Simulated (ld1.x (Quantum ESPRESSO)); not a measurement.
# Copper: generating and testing a TM potential, part 2 of 2

Do these settings give a usable potential? It is generated, then checked for transferability, scattering, ghosts and hardness.

ld1.x (Quantum ESPRESSO) 7.5; PBE, scalar-relativistic. Earlier steps stand in the parts before.

## 3. Transferability test

Cu.test.in reads:

```
 &input
   title='Cu', zed=29., rel=1, dft='PBE', iswitch=2,
   config='[Ar] 3d10 4s1 4p0'
 /
 &test
   file_pseudo='Cu.UPF', nconf=8,
   configts(1)='3d10 4s1 4p0',
   configts(2)='3d10 4s0 4p0',
   configts(3)='3d9 4s0 4p0',
   configts(4)='3d8 4s0 4p0',
   configts(5)='3d9 4s1 4p1',
   configts(6)='3d9 4s2 4p0',
   configts(7)='3d10 4s0.5 4p0',
   configts(8)='3d9 4s1 4p0'
 /
```

Command:

```console
ld1.x < Cu.test.in > Cu.test.out
```

Cu.test.out, the pseudopotential blocks, each with the warnings that came before it:

```text
     ---------------------- Testing the pseudopotential ----------------------

     Cu
     scalar relativistic calculation

     atomic number is 29.00   valence charge is 11.00
     dft =PBE   lsd =0 sic =0 latt =0  beta=0.20 tr2=1.0E-14
     mesh =1199 r(mesh) = 100.25372 xmin = -7.00 dx = 0.01250

     n l     nl             e AE (Ry)        e PS (Ry)    De AE-PS (Ry)
     3 2     3D   1(10.00)       -0.37027       -0.37027        0.00000
     1 0     4S   1( 1.00)       -0.33878       -0.33878        0.00000
     2 1     4P   1( 0.00)       -0.05121       -0.05121       -0.00000

     eps = 5.4E-15  iter =  9

     Etot =   -3309.701531 Ry,   -1654.850765 Ha,  -45030.783357 eV
     Etotps =  -114.387428 Ry,     -57.193714 Ha,   -1556.320237 eV

     Ekin =     162.206568 Ry,      81.103284 Ha,    2206.932787 eV
     Encl =    -281.383983 Ry,    -140.691992 Ha,   -3828.424125 eV
     Ehrt =      99.315460 Ry,      49.657730 Ha,    1351.255666 eV
     Ecxc =     -35.732506 Ry,     -17.866253 Ha,    -486.165516 eV
     (Ecc =     -13.569148 Ry,      -6.784574 Ha,    -184.617668 eV)
     Epseu=     -58.792966 Ry,     -29.396483 Ha,    -799.919049 eV

     ---------------------- End of pseudopotential test ----------------------

     ---------------------- Testing the pseudopotential ----------------------

     Cu
     scalar relativistic calculation

     atomic number is 29.00   valence charge is 11.00
     dft =PBE   lsd =0 sic =0 latt =0  beta=0.20 tr2=1.0E-14
     mesh =1199 r(mesh) = 100.25372 xmin = -7.00 dx = 0.01250

     n l     nl             e AE (Ry)        e PS (Ry)    De AE-PS (Ry)
     3 2     3D   1(10.00)       -1.00387       -1.00168       -0.00219
     1 0     4S   1( 0.00)       -0.87409       -0.87687        0.00278
     2 1     4P   1( 0.00)       -0.48142       -0.48507        0.00365

     eps = 5.6E-15  iter =  9

     Etot =   -3309.102669 Ry,   -1654.551334 Ha,  -45022.635421 eV
     Etotps =  -113.787369 Ry,     -56.893684 Ha,   -1548.156021 eV
     dEtot_ae =       0.598862 Ry
     dEtot_ps =       0.600059 Ry,   Delta E=      -0.001197 Ry

     Ekin =     163.589846 Ry,      81.794923 Ha,    2225.753237 eV
     Encl =    -274.851825 Ry,    -137.425913 Ha,   -3739.549590 eV
     Ehrt =      92.634910 Ry,      46.317455 Ha,    1260.362155 eV
     Ecxc =     -35.455849 Ry,     -17.727925 Ha,    -482.401402 eV
     (Ecc =     -13.569148 Ry,      -6.784574 Ha,    -184.617668 eV)
     Epseu=     -59.704450 Ry,     -29.852225 Ha,    -812.320421 eV

     ---------------------- End of pseudopotential test ----------------------

     Warning: n=2, l=1 expected 0 nodes, found 1
     ---------------------- Testing the pseudopotential ----------------------

     Cu
     scalar relativistic calculation

     atomic number is 29.00   valence charge is 11.00
     dft =PBE   lsd =0 sic =0 latt =0  beta=0.20 tr2=1.0E-14
     mesh =1199 r(mesh) = 100.25372 xmin = -7.00 dx = 0.01250

     n l     nl             e AE (Ry)        e PS (Ry)    De AE-PS (Ry)
     3 2     3D   1( 9.00)       -2.17762       -2.18823        0.01061  !
     1 0     4S   1( 0.00)       -1.64243       -1.64385        0.00142
     2 1     4P   1( 0.00)       -1.12816       -1.19714        0.06898  !

     eps = 2.7E-15  iter =  9

     Etot =   -3307.534761 Ry,   -1653.767381 Ha,  -45001.302955 eV
     Etotps =  -112.217105 Ry,     -56.108552 Ha,   -1526.791492 eV
     dEtot_ae =       2.166770 Ry
     dEtot_ps =       2.170323 Ry,   Delta E=      -0.003553 Ry

     Ekin =     160.502774 Ry,      80.251387 Ha,    2183.751489 eV
     Encl =    -260.211352 Ry,    -130.105676 Ha,   -3540.355809 eV
     Ehrt =      81.160141 Ry,      40.580070 Ha,    1104.239967 eV
     Ecxc =     -34.380806 Ry,     -17.190403 Ha,    -467.774701 eV
     (Ecc =     -13.569148 Ry,      -6.784574 Ha,    -184.617668 eV)
     Epseu=     -59.287861 Ry,     -29.643930 Ha,    -806.652438 eV

     ---------------------- End of pseudopotential test ----------------------

     Warning: n=1, l=0 expected 0 nodes, found 1
     ---------------------- Testing the pseudopotential ----------------------

     Cu
     scalar relativistic calculation

     atomic number is 29.00   valence charge is 11.00
     dft =PBE   lsd =0 sic =0 latt =0  beta=0.20 tr2=1.0E-14
     mesh =1199 r(mesh) = 100.25372 xmin = -7.00 dx = 0.01250

     n l     nl             e AE (Ry)        e PS (Ry)    De AE-PS (Ry)
     3 2     3D   1( 8.00)       -3.59499       -3.64762        0.05263  !
     1 0     4S   1( 0.00)       -2.53770       -2.66888        0.13118  !
     2 1     4P   1( 0.00)       -1.91536       -1.91536        0.00000

     eps = 2.4E-17  iter =  9

     Etot =   -3304.666857 Ry,   -1652.333428 Ha,  -44962.283127 eV
     Etotps =  -109.320191 Ry,     -54.660096 Ha,   -1487.376973 eV
     dEtot_ae =       5.034674 Ry
     dEtot_ps =       5.067236 Ry,   Delta E=      -0.032562 Ry

     Ekin =     154.680517 Ry,      77.340259 Ha,    2104.535647 eV
     Encl =    -241.612722 Ry,    -120.806361 Ha,   -3287.308544 eV
     Ehrt =      68.510377 Ry,      34.255188 Ha,     932.131163 eV
     Ecxc =     -32.919747 Ry,     -16.459873 Ha,    -447.895970 eV
     (Ecc =     -13.569148 Ry,      -6.784574 Ha,    -184.617668 eV)
     Epseu=     -57.978617 Ry,     -28.989308 Ha,    -788.839268 eV

     ---------------------- End of pseudopotential test ----------------------

     ---------------------- Testing the pseudopotential ----------------------

     Cu
     scalar relativistic calculation

     atomic number is 29.00   valence charge is 11.00
     dft =PBE   lsd =0 sic =0 latt =0  beta=0.20 tr2=1.0E-14
     mesh =1199 r(mesh) = 100.25372 xmin = -7.00 dx = 0.01250

     n l     nl             e AE (Ry)        e PS (Ry)    De AE-PS (Ry)
     3 2     3D   1( 9.00)       -0.85163       -0.84989       -0.00174
     1 0     4S   1( 1.00)       -0.52491       -0.51570       -0.00921  !
     2 1     4P   1( 1.00)       -0.15499       -0.15384       -0.00114

     eps = 5.6E-15  iter = 13

     Etot =   -3309.200967 Ry,   -1654.600483 Ha,  -45023.972836 eV
     Etotps =  -113.884901 Ry,     -56.942451 Ha,   -1549.483018 eV
     dEtot_ae =       0.500564 Ry
     dEtot_ps =       0.502526 Ry,   Delta E=      -0.001962 Ry

     Ekin =     158.974306 Ry,      79.487153 Ha,    2162.955619 eV
     Encl =    -274.577570 Ry,    -137.288785 Ha,   -3735.818161 eV
     Ehrt =      94.417229 Ry,      47.208614 Ha,    1284.611841 eV
     Ecxc =     -35.072908 Ry,     -17.536454 Ha,    -477.191221 eV
     (Ecc =     -13.569148 Ry,      -6.784574 Ha,    -184.617668 eV)
     Epseu=     -57.625958 Ry,     -28.812979 Ha,    -784.041096 eV

     ---------------------- End of pseudopotential test ----------------------

     ---------------------- Testing the pseudopotential ----------------------

     Cu
     scalar relativistic calculation

     atomic number is 29.00   valence charge is 11.00
     dft =PBE   lsd =0 sic =0 latt =0  beta=0.20 tr2=1.0E-14
     mesh =1199 r(mesh) = 100.25372 xmin = -7.00 dx = 0.01250

     n l     nl             e AE (Ry)        e PS (Ry)    De AE-PS (Ry)
     3 2     3D   1( 9.00)       -0.69958       -0.71495        0.01537  !
     1 0     4S   1( 2.00)       -0.42717       -0.42419       -0.00297
     2 1     4P   1( 0.00)       -0.08609       -0.08667        0.00058

     eps = 6.9E-15  iter = 14

     Etot =   -3309.556741 Ry,   -1654.778371 Ha,  -45028.813395 eV
     Etotps =  -114.235170 Ry,     -57.117585 Ha,   -1554.248666 eV
     dEtot_ae =       0.144790 Ry
     dEtot_ps =       0.152258 Ry,   Delta E=      -0.007468 Ry

     Ekin =     158.345341 Ry,      79.172671 Ha,    2154.398122 eV
     Encl =    -275.918035 Ry,    -137.959017 Ha,   -3754.056106 eV
     Ehrt =      95.843002 Ry,      47.921501 Ha,    1304.010479 eV
     Ecxc =     -35.167804 Ry,     -17.583902 Ha,    -478.482349 eV
     (Ecc =     -13.569148 Ry,      -6.784574 Ha,    -184.617668 eV)
     Epseu=     -57.337675 Ry,     -28.668838 Ha,    -780.118812 eV

     ---------------------- End of pseudopotential test ----------------------

     ---------------------- Testing the pseudopotential ----------------------

     Cu
     scalar relativistic calculation

     atomic number is 29.00   valence charge is 11.00
     dft =PBE   lsd =0 sic =0 latt =0  beta=0.20 tr2=1.0E-14
     mesh =1199 r(mesh) = 100.25372 xmin = -7.00 dx = 0.01250

     n l     nl             e AE (Ry)        e PS (Ry)    De AE-PS (Ry)
     3 2     3D   1(10.00)       -0.67108       -0.66995       -0.00113
     1 0     4S   1( 0.50)       -0.59517       -0.59617        0.00100
     2 1     4P   1( 0.00)       -0.25132       -0.25220        0.00088

     eps = 1.2E-15  iter =  9

     Etot =   -3309.469123 Ry,   -1654.734561 Ha,  -45027.621283 eV
     Etotps =  -114.154772 Ry,     -57.077386 Ha,   -1553.154803 eV
     dEtot_ae =       0.232408 Ry
     dEtot_ps =       0.232655 Ry,   Delta E=      -0.000247 Ry

     Ekin =     162.836488 Ry,      81.418244 Ha,    2215.503284 eV
     Encl =    -278.283071 Ry,    -139.141535 Ha,   -3786.234063 eV
     Ehrt =      96.074136 Ry,      48.037068 Ha,    1307.155215 eV
     Ecxc =     -35.597743 Ry,     -17.798871 Ha,    -484.331963 eV
     (Ecc =     -13.569148 Ry,      -6.784574 Ha,    -184.617668 eV)
     Epseu=     -59.184583 Ry,     -29.592292 Ha,    -805.247276 eV

     ---------------------- End of pseudopotential test ----------------------

     ---------------------- Testing the pseudopotential ----------------------

     Cu
     scalar relativistic calculation

     atomic number is 29.00   valence charge is 11.00
     dft =PBE   lsd =0 sic =0 latt =0  beta=0.20 tr2=1.0E-14
     mesh =1199 r(mesh) = 100.25372 xmin = -7.00 dx = 0.01250

     n l     nl             e AE (Ry)        e PS (Ry)    De AE-PS (Ry)
     3 2     3D   1( 9.00)       -1.38593       -1.39804        0.01211  !
     1 0     4S   1( 1.00)       -0.99920       -0.99649       -0.00271
     2 1     4P   1( 0.00)       -0.56486       -0.57656        0.01169  !

     eps = 3.3E-16  iter =  9

     Etot =   -3308.850568 Ry,   -1654.425284 Ha,  -45019.205425 eV
     Etotps =  -113.532011 Ry,     -56.766006 Ha,   -1544.681707 eV
     dEtot_ae =       0.850962 Ry
     dEtot_ps =       0.855416 Ry,   Delta E=      -0.004454 Ry

     Ekin =     159.246124 Ry,      79.623062 Ha,    2166.653897 eV
     Encl =    -268.632147 Ry,    -134.316073 Ha,   -3654.926551 eV
     Ehrt =      88.713256 Ry,      44.356628 Ha,    1207.005342 eV
     Ecxc =     -34.785521 Ry,     -17.392761 Ha,    -473.281131 eV
     (Ecc =     -13.569148 Ry,      -6.784574 Ha,    -184.617668 eV)
     Epseu=     -58.073724 Ry,     -29.036862 Ha,    -790.133264 eV

     ---------------------- End of pseudopotential test ----------------------
```

The tests as a table, with energies relative to 3d10 4s1 4p0. A star marks tests that logged a warning.

| valence configuration | charge | ΔE all-electron (eV) | error AE − PS (meV) |
| --- | --- | --- | --- |
| 3d10 4s0 4p0 | +1 | 8.148 | -16 |
| 3d9 4s0 4p0 * | +2 | 29.480 | -48 |
| 3d8 4s0 4p0 * | +3 | 68.500 | -443 |
| 3d9 4s1 4p1 | 0 | 6.811 | -27 |
| 3d9 4s2 4p0 | 0 | 1.970 | -102 |
| 3d10 4s0.5 4p0 | +0.5 | 3.162 | -3.4 |
| 3d9 4s1 4p0 | +1 | 11.578 | -61 |

## 4. Scattering by logarithmic derivatives

Taken from the files of the generation run. The phase is arctan(r·u′/u) with u = r·R, unwrapped, with energies in Ry. A pole is an energy at which the radial function vanishes at the test radius. The pseudo phase is shifted by a multiple of π to meet the all-electron one at the reference energy. Levels narrower than the energy grid can be missing from the poles. The last column is the largest difference on the grid between −1 and +1 Ry.

```tsv
channel	radius (bohr)	reference (Ry)	poles AE	poles PS	window around the reference with phases within 0.05 rad (Ry)	largest difference near zero (rad)
s	4.38	-0.34	-0.17, 2.03	-0.17, 1.99	below 3.0	0.031
p	4.38	-0.05	0.36, 2.63	0.35, 0.96, 2.83	below 0.7	2.111
d	4.38	-0.37	-0.37, 1.27, 3.79	-0.37, 1.27, 3.81	below 2.3	0.002
```

Phases (rad) along the scan:

| E (Ry) | p AE | p PS | d AE | d PS |
| --- | --- | --- | --- | --- |
| -2.00 | 1.404 | 1.404 | 1.415 | 1.415 |
| -1.52 | 1.377 | 1.377 | 1.394 | 1.394 |
| -1.04 | 1.331 | 1.331 | 1.361 | 1.361 |
| -0.56 | 1.216 | 1.215 | 1.294 | 1.294 |
| -0.08 | 0.004 | 0.004 | -1.949 | -1.949 |
| 0.40 | -1.597 | -1.606 | -2.796 | -2.794 |
| 0.88 | -1.869 | -3.981 | -4.505 | -4.505 |
| 1.36 | -3.470 | -5.454 | -4.741 | -4.740 |
| 1.84 | -4.514 | -7.540 | -4.909 | -4.906 |
| 2.32 | -4.662 | -7.767 | -5.807 | -5.757 |
| 2.80 | -4.736 | -7.850 | -7.606 | -7.598 |
| 3.28 | -4.807 | -7.914 | -7.779 | -7.776 |
| 3.76 | -4.935 | -7.998 | -7.850 | -7.848 |
| 4.24 | -5.855 | -8.263 | -7.907 | -7.904 |
| 4.72 | -7.580 | -10.429 | -7.986 | -7.978 |

## 5. Plane-wave convergence, by spherical Bessel functions

This step uses the generator's waves and projectors in a separate script. Basis: spherical Bessel functions vanishing at 20 bohr, q² up to the cutoff; potential fixed at the reference.

All-electron valence levels (Ry): 4s -0.3388, 4p -0.0512, 3d -0.3703. The lowest levels of each channel (Ry) by cutoff; the last column sums, over occupied levels, occupation times the distance from the level at 400 Ry. A positive value at high cutoff is not a bound level.

| cutoff (Ry) | s #1 | s #2 | p #1 | d #1 | f #1 | Σ f·Δε (mRy) |
| --- | --- | --- | --- | --- | --- | --- |
| 8 | -0.3349 | 0.0083 | -0.0511 | 0.0630 | 0.1122 | 4336.2 |
| 25 | -5.0630 | -0.3385 | -0.0511 | 0.0628 | 0.1122 | 4330.9 |
| 50 | -6.8457 | -0.3388 | -0.0511 | 0.0626 | 0.1122 | 4328.0 |
| 100 | -7.0252 | -0.3388 | -0.0511 | 0.0327 | 0.1122 | 4029.6 |
| 180 | -7.0275 | -0.3388 | -0.0511 | -0.3618 | 0.1122 | 84.5 |
| 230 | -7.0275 | -0.3388 | -0.0511 | -0.3699 | 0.1122 | 2.8 |
| 400 | -7.0275 | -0.3388 | -0.0511 | -0.3702 | 0.1122 | 0.0 |

The sum stays within 10 mRy from 230 Ry and within 1 mRy only somewhere over 300 Ry. The sum leaves out empty levels, which can need more. Ghost test: ghost state, bound below the all-electron valence or empty levels of the same l: s at -95.6 eV.

## 6. Summary of results

What follows sums up all 2 parts.

```
                                                quantity                                                      value
               cutoffs for 10 and 1 mRy, occupied levels                                     230 Ry and over 300 Ry
                                            bound ghosts                                             s at -95.61 eV
                            largest test error (AE − PS)  -443 meV, for 3d8 4s0 4p0 (one of 2 tests with a warning)
largest phase difference near zero energy, channels read                                                  2.111 rad
```

A bound ghost (s) makes it unfit for use: electrons can fall into a state that the atom doesn't have. The worst unpolarised test, 3d8 4s0 4p0, is off by 443 meV on 68.5 eV; by total energies transferability rates as poor. That test lies far up in energy; among those under 40 eV, nearer to bonding, the largest error is 102 meV. By its cutoff, 230 Ry for the looser tolerance, it is very hard. The tighter tolerance needs over 300 Ry, and converged work needs a cutoff nearer that. The slowest occupied level is 3d: taken alone it needs 230 Ry to come within 1 mRy, against 21 Ry for 4s. The pseudo curves have a pole with no partner nearby in the atom's: p at 0.96 Ry. At positive energy that is a spurious or a displaced resonance.

Run time: the run behind this took 1.1 s (wall time) on one thread of Arm Neoverse V2. The machine was shared, so the time is rough.
